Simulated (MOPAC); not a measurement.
**CH5BO2 (SMILES COBO): PM6**

What is the adiabatic ionisation energy of CH5BO2 at PM6? 

The calculation is run with MOPAC 23.2.5.

## Step 1: Starting point

CH5BO2: 9 atoms, total charge 0, spin state singlet. SMILES: `COBO`. All atoms were displaced at random from a relaxed shape. The run starts from this shape.

Bond lengths: C1–O2 1.411 Å, O2–B3 1.362 Å, B3–O4 1.355 Å, C1–H5 1.104 Å, C1–H6 1.082 Å, C1–H7 1.096 Å, B3–H8 1.184 Å, O4–H9 0.958 Å. Some angles: C1–O2–B3 120.9°, O2–B3–O4 119.3°, O2–C1–H5 112.0°, O2–C1–H6 109.3°, O2–C1–H7 108.6°, O2–B3–H8 123.0°, O4–B3–H8 117.7°, B3–O4–H9 112.1°, H5–C1–H6 109.4°, H5–C1–H7 110.0°.

## Step 2: A structure relaxation at PM6

Contents of run.mop:

```
PM6 GNORM=0.02 CHARGE=0 MULLIK CYCLES=300 DISP BONDS AUX(PRECISION=6) THREADS=1
PM6 optimise

C      0.287335     0.802012    -1.054912
O     -0.120615     0.460014     0.252332
B     -0.125838    -0.837540     0.666332
O     -0.517906    -1.129509     1.930177
H      0.591149    -0.084034    -1.639407
H      1.115128     1.497371    -1.001075
H     -0.541105     1.315570    -1.556048
H      0.174976    -1.740615    -0.038306
H     -0.752245    -0.343413     2.425631
```

Command:

```
$ mopac run.mop
```

run.out:

```text
MOPAC v23.2.5
PM6 CALCULATION RESULTS
[...]
 *  GNORM      - EXIT WHEN GRADIENT NORM DROPS BELOW 0.020
[...]
           Empirical Formula: C H5 O2 B  =     9 atoms
      MOLECULAR POINT GROUP   :   Cs
[...]
 CYCLE:     1 TIME:   0.000 TIME LEFT:  2.00D  GRAD.:    69.423 HEAT: -144.1664
[...]
 CYCLE:    33 TIME:   0.000 TIME LEFT:  2.00D  GRAD.:     0.019 HEAT: -146.9329
[...]
     SCF FIELD WAS ACHIEVED
[...]
                              SUM =       -146.93295 KCAL/MOL = FINAL HEAT OF FORMATION
          TOTAL ENERGY            =       -831.35633 EV
          ELECTRONIC ENERGY       =      -2279.71507 EV
          CORE-CORE REPULSION     =       1448.35874 EV
          COSMO AREA              =         98.94 SQUARE ANGSTROMS
          COSMO VOLUME            =         80.55 CUBIC ANGSTROMS
          GRADIENT NORM           =          0.01892          =       0.00631 PER ATOM
          IONIZATION POTENTIAL    =         11.128275 EV
          HOMO LUMO ENERGIES (EV) =        -11.128  1.511
          NO. OF FILLED LEVELS    =         12
          MOLECULAR WEIGHT        =         59.8593         POINT GROUP:  Cs
[...]
                             CARTESIAN COORDINATES
   1    C        0.282942811     0.808676696    -1.053751267
   2    O       -0.117027949     0.449219120     0.267856215
   3    B       -0.111319170    -0.896736486     0.625871720
   4    O       -0.521171677    -1.072843191     1.918670767
   5    H        0.583359814    -0.060359343    -1.648853873
   6    H        1.121656271     1.507707087    -0.937354104
   7    H       -0.580668922     1.310831602    -1.509186288
   8    H        0.190457856    -1.822868264    -0.031278550
   9    H       -0.760568634    -0.302333652     2.429957582
           Empirical Formula: C H5 O2 B  =     9 atoms
      MOLECULAR POINT GROUP   :   Cs
[...]
              NET ATOMIC CHARGES AND DIPOLE CONTRIBUTIONS
  ATOM NO.   TYPE          CHARGE      No. of ELECS.   s-Pop       p-Pop
    1          C          -0.144790        4.1448     1.09405     3.05074
    2          O          -0.473215        6.4732     1.77469     4.69852
    3          B           0.292300        2.7077     1.00363     1.70407
    4          O          -0.513116        6.5131     1.71163     4.80149
    5          H           0.128530        0.8715     0.87147
    6          H           0.142509        0.8575     0.85749
    7          H           0.141822        0.8582     0.85818
    8          H           0.087606        0.9124     0.91239
    9          H           0.338353        0.6616     0.66165
 DIPOLE           X         Y         Z       TOTAL
 POINT-CHG.     0.774     0.431    -2.478     2.631
 HYBRID        -0.288     0.636     0.699     0.988
 SUM            0.485     1.067    -1.778     2.130
[...]
 * JOB ENDED NORMALLY *
[...]
```

It took 0.1 s on 1 thread of Arm Neoverse N1, shared host.

Steps, from the record of the run:

| step | energy from the first frame kept (eV) | largest force (eV/Å) |
| --- | --- | --- |
| 0 | 0.0000 | 2.2572 |
| 2 | -0.0913 | 0.6575 |
| 4 | -0.1141 | 0.2536 |
| 6 | -0.1166 | 0.0873 |
| 8 | -0.1172 | 0.1013 |
| 10 | -0.1183 | 0.0598 |
| 12 | -0.1193 | 0.0557 |
| 14 | -0.1199 | 0.0141 |
| 16 | -0.1199 | 0.0072 |
| 18 | -0.1199 | 0.0041 |
| 20 | -0.1200 | 0.0055 |
| 22 | -0.1200 | 0.0046 |
| 24 | -0.1200 | 0.0030 |
| 26 | -0.1200 | 0.0016 |
| 28 | -0.1200 | 0.0012 |
| 30 | -0.1200 | 0.0007 |
| 32 | -0.1200 | 0.0005 |

After the run. Bond lengths: C1–O2 1.427 Å, O2–B3 1.393 Å, B3–O4 1.368 Å, C1–H5 1.095 Å, C1–H6 1.098 Å, C1–H7 1.098 Å, B3–H8 1.175 Å, O4–H9 0.955 Å. Some angles: C1–O2–B3 118.7°, O2–B3–O4 111.5°, O2–C1–H5 112.4°, O2–C1–H6 106.0°, O2–C1–H7 106.2°, O2–B3–H8 128.2°, O4–B3–H8 120.3°, B3–O4–H9 118.5°, H5–C1–H6 110.7°, H5–C1–H7 110.7°.

## Step 3: The doublet cation: a structure relaxation at PM6

Contents of input.mop:

```
PM6 CHARGE=1 UHF DOUBLET CYCLES=300 GNORM=0.05 DISP AUX(PRECISION=6) THREADS=1
PM6 optimise

C 0.282943 1 0.808677 1 -1.053751 1
O -0.117028 1 0.449219 1 0.267856 1
B -0.111319 1 -0.896736 1 0.625872 1
O -0.521172 1 -1.072843 1 1.918671 1
H 0.583360 1 -0.060359 1 -1.648854 1
H 1.121656 1 1.507707 1 -0.937354 1
H -0.580669 1 1.310832 1 -1.509186 1
H 0.190458 1 -1.822868 1 -0.031279 1
H -0.760569 1 -0.302334 1 2.429958 1
```

Command:

```
$ mopac input.mop
```

input.out, shortened:

```text
MOPAC v23.2.5
PM6 CALCULATION RESULTS
[...]
 *  GNORM      - EXIT WHEN GRADIENT NORM DROPS BELOW 0.050
[...]
           Empirical Formula: C H5 O2 B  =     9 atoms
      MOLECULAR POINT GROUP   :   Cs
[...]
 CYCLE:     1 TIME:   0.008 TIME LEFT:  2.00D  GRAD.:   187.747 HEAT:  98.95286
[...]
 CYCLE:    39 TIME:   0.000 TIME LEFT:  2.00D  GRAD.:     0.046 HEAT:  83.41299
[...]
     SCF FIELD WAS ACHIEVED
[...]
                              SUM =         83.41299 KCAL/MOL = FINAL HEAT OF FORMATION
          TOTAL ENERGY            =       -821.36759 EV
          ELECTRONIC ENERGY       =      -2258.85603 EV
          CORE-CORE REPULSION     =       1437.48844 EV
          COSMO AREA              =         99.61 SQUARE ANGSTROMS
          COSMO VOLUME            =         80.91 CUBIC ANGSTROMS
          GRADIENT NORM           =          0.04595          =       0.01532 PER ATOM
          IONIZATION POTENTIAL    =         16.826667 EV
          ALPHA SOMO LUMO (EV)    =        -17.460 -4.865
          BETA  SOMO LUMO (EV)    =        -16.827 -8.575
          NO. OF ALPHA ELECTRONS  =         12
          NO. OF BETA  ELECTRONS  =         11
          MOLECULAR WEIGHT        =         59.8593         POINT GROUP:  Cs
[...]
                             CARTESIAN COORDINATES
[...]
              NET ATOMIC CHARGES AND DIPOLE CONTRIBUTIONS
  ATOM NO.   TYPE          CHARGE      No. of ELECS.   s-Pop       p-Pop
    1          C          -0.287071        4.2871     1.12325     3.16382
    2          O          -0.045221        6.0452     1.85809     4.18713
    3          B           0.472123        2.5279     1.03687     1.49101
    4          O          -0.445473        6.4455     1.56953     4.87594
    5          H           0.212046        0.7880     0.78795
    6          H           0.285691        0.7143     0.71431
    7          H           0.285940        0.7141     0.71406
    8          H           0.125899        0.8741     0.87410
    9          H           0.396067        0.6039     0.60393
 DIPOLE           X         Y         Z       TOTAL
 POINT-CHG.     1.047     1.384    -3.527     3.931
 HYBRID        -0.390     0.745     0.965     1.280
 SUM            0.657     2.129    -2.562     3.395
[...]
                    (S**2)  =    0.765224
[...]
 * JOB ENDED NORMALLY *
[...]
```

It took 0.12 s on 1 thread of Arm Neoverse N1, shared host.

The path in brief:

| step | energy from the first frame kept (eV) | largest force (eV/Å) |
| --- | --- | --- |
| 0 | 0.0000 | 5.3799 |
| 2 | -0.4880 | 2.8533 |
| 4 | -0.5868 | 0.9509 |
| 6 | -0.6295 | 0.2488 |
| 8 | -0.6550 | 0.2789 |
| 10 | -0.6680 | 0.1285 |
| 12 | -0.6708 | 0.0553 |
| 14 | -0.6717 | 0.0459 |
| 16 | -0.6727 | 0.0614 |
| 18 | -0.6733 | 0.0457 |
| 20 | -0.6737 | 0.0187 |
| 22 | -0.6738 | 0.0132 |
| 24 | -0.6738 | 0.0092 |
| 26 | -0.6738 | 0.0050 |
| 28 | -0.6738 | 0.0046 |
| 30 | -0.6738 | 0.0039 |
| 32 | -0.6737 | 0.0196 |
| 34 | -0.6739 | 0.0051 |
| 36 | -0.6739 | 0.0017 |
| 38 | -0.6739 | 0.0012 |

After the run. Bond lengths: C1–O2 1.350 Å, O2–B3 1.594 Å, B3–O4 1.282 Å, C1–H5 1.102 Å, C1–H6 1.144 Å, C1–H7 1.144 Å, B3–H8 1.173 Å, O4–H9 0.920 Å. Some angles: C1–O2–B3 115.3°, O2–B3–O4 108.1°, O2–C1–H5 118.4°, O2–C1–H6 107.1°, O2–C1–H7 107.0°, O2–B3–H8 120.1°, O4–B3–H8 131.8°, B3–O4–H9 146.2°, H5–C1–H6 113.7°, H5–C1–H7 113.6°.

## Step 4: Outcome

At PM6:

```
                                                               quantity            value
                                    run 1, PM6: total energy at the end     -30.55178 Eh
                                              run 1, PM6: dipole moment           2.13 D
                                                run 1, PM6: HOMO energy        -11.13 eV
                                                run 1, PM6: LUMO energy          1.51 eV
                                              run 1, PM6: HOMO–LUMO gap         12.64 eV
                                          run 1, PM6: heat of formation  -146.9 kcal/mol
                                doublet cation: total energy at the end     -30.18470 Eh
                             doublet cation: HOMO energy (over α and β)        -16.83 eV
                             doublet cation: LUMO energy (over α and β)         -8.57 eV
                                      doublet cation: heat of formation    83.4 kcal/mol
                                                   doublet cation: ⟨S²⟩            0.765
adiabatic ionisation energy (to the doublet cation, no zero-point term)         9.989 eV
```

What this shows: The adiabatic ionisation energy (to the doublet cation, no zero-point term) is 9.99 eV (230 kcal/mol). The optimisation (run 1, PM6) took 32 steps and changed the energy by -0.120 eV. Mulliken charges (run 1, PM6) run from -0.59 on O4 to +0.37 on H9. The optimisation (doublet cation) took 38 steps and changed the energy by -0.674 eV.
